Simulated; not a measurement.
# BNH6 (SMILES [BH3-][NH3+]): SVWN5/def2-TZVP

What is the electronic atomisation energy of BNH6 at SVWN5/def2-TZVP? 

The results are computed with an electronic-structure code.

51 further runs of the same task are left out: 51 set aside as unsound or not needed.

**1. The molecule**

The species is BNH6 (8 atoms), meant as a singlet with charge 0. SMILES: `[BH3-][NH3+]`. The coordinates come from a PBE0-D4/def2-TZVP relaxation.

Bond lengths: B1–N2 1.639 Å, B1–H3 1.212 Å, B1–H4 1.212 Å, B1–H5 1.212 Å, N2–H6 1.015 Å, N2–H7 1.015 Å, N2–H8 1.015 Å. Some angles: B1–N2–H6 110.9°, B1–N2–H7 110.9°, B1–N2–H8 110.9°, N2–B1–H3 105.3°, N2–B1–H4 105.3°, N2–B1–H5 105.3°, H6–N2–H7 108.0°, H6–N2–H8 108.0°, H7–N2–H8 108.0°, H3–B1–H4 113.3°.

**2. A single-point energy at SVWN5/def2-TZVP**

The input, molecule.yaml:

```yaml
crystal:
  periodic: [false, false, false]
  atoms:
    - {symbol: B, position_ang: [-0.191300, 0.250800, -0.775400]}
    - {symbol: "N", position_ang: [0.206500, -0.255100, 0.731700]}
    - {symbol: H, position_ang: [-0.078200, -0.728400, -1.481000]}
    - {symbol: H, position_ang: [-1.332600, 0.649700, -0.687200]}
    - {symbol: H, position_ang: [0.604400, 1.126600, -1.038400]}
    - {symbol: H, position_ang: [0.140800, 0.507000, 1.398700]}
    - {symbol: H, position_ang: [1.156600, -0.611300, 0.755300]}
    - {symbol: H, position_ang: [-0.414000, -0.996500, 1.040500]}
basis:
  gaussian: {orbitals: def2-TZVP}
hamiltonian: {xc: {name: SVWN5}}
accuracy: high
output: {orbitals: {seedname: orbitals}}
```

Run with:

```sh
$ dft run molecule.yaml --threads 1 --pin off --max-ram 3480MiB --events-out events.jsonl --progress --plain --runs-dir runs
```

The program printed:

```text
Warning: RAYON_NUM_THREADS=1 ignored (pool sized by the plan → 1); use --threads N
Functional definition: SVWN5
  name "SVWN5"
  exchange = slater_x
  correlation = vwn5_c
1878 factors; integrals over basis functions are off by at most 3.7e-9 eV
mean field evaluation 1: about -2233.8742 eV, gradient 6.6e1 eV
mean field evaluation 2: about -2217.6632 eV, gradient 1.0e2 eV
mean field evaluation 4: about -2243.4795 eV, gradient 6.1e0 eV
mean field evaluation 8: about -2243.5742 eV, gradient 8.0e-3 eV
mean field evaluation 16: about -2243.5742 eV, gradient 2.3e-7 eV
mean field -2243.57421489 eV, -82.4498316478 hartree, gradient 8.0e-9 eV, S^2 0.000000; 0 other end points of the search recorded, 0 dependent functions left out
reference -2243.57421841 eV, -82.4498317773 hartree; 9, 9 occupied and 89, 89 virtual orbitals, 1878 factors
Total energy: -2243.57421841 eV, -82.4498317773 hartree
```

It took 2.6 s on 1 thread of Arm Neoverse V2, shared host; peak memory 0.22 GiB.

**3. The B atom at the same level**

The input, run.yaml:

```yaml
basis:
  gaussian:
    orbitals: def2-TZVP
crystal:
  periodic: [false, false, false]
  atoms:
    - symbol: B
      position_ang: [0.000000, 0.000000, 0.000000]
hamiltonian:
  xc: {name: SVWN5}
accuracy: high
magnetization:
  spin_polarized: true
  initial_magnetization: 1
```

Run the same way, it converges to -24.35391 Eh (log not shown).

**4. The H atom**

The input, job.yaml:

```yaml
crystal:
  periodic: [false, false, false]
  atoms:
    - {symbol: H, position_ang: [0.000000, 0.000000, 0.000000]}
basis:
  gaussian:
    orbitals: def2-TZVP
magnetization:
  spin_polarized: true
  initial_magnetization: 1
hamiltonian:
  xc: {name: SVWN5}
accuracy: high
```

Run the same way, it converges to -0.47834 Eh (log not shown).

**5. The N atom**

The input, in.yaml:

```yaml
crystal:
  periodic: [false, false, false]
  atoms:
    - {symbol: N, position_ang: [0.000000, 0.000000, 0.000000]}
basis:
  gaussian: {orbitals: def2-TZVP}
magnetization: {spin_polarized: true, initial_magnetization: 3}
hamiltonian: {xc: {name: SVWN5}}
accuracy: high
```

Run the same way, it converges to -54.13286 Eh (log not shown).

**6. Outcome**

Level: SVWN5/def2-TZVP.

```
                     quantity         value
       molecule: total energy  -82.44983 Eh
        molecule: HOMO energy      -6.44 eV
        molecule: LUMO energy      -0.93 eV
      molecule: HOMO–LUMO gap       5.51 eV
         B atom: total energy  -24.35391 Eh
                 B atom: ⟨S²⟩         0.752
         H atom: total energy   -0.47834 Eh
                 H atom: ⟨S²⟩         0.750
         N atom: total energy  -54.13286 Eh
                 N atom: ⟨S²⟩         3.753
electronic atomisation energy     29.742 eV
```

In words: Taking the molecule apart into free atoms costs 29.74 eV (686 kcal/mol), before zero-point energy and without spin-orbit coupling.
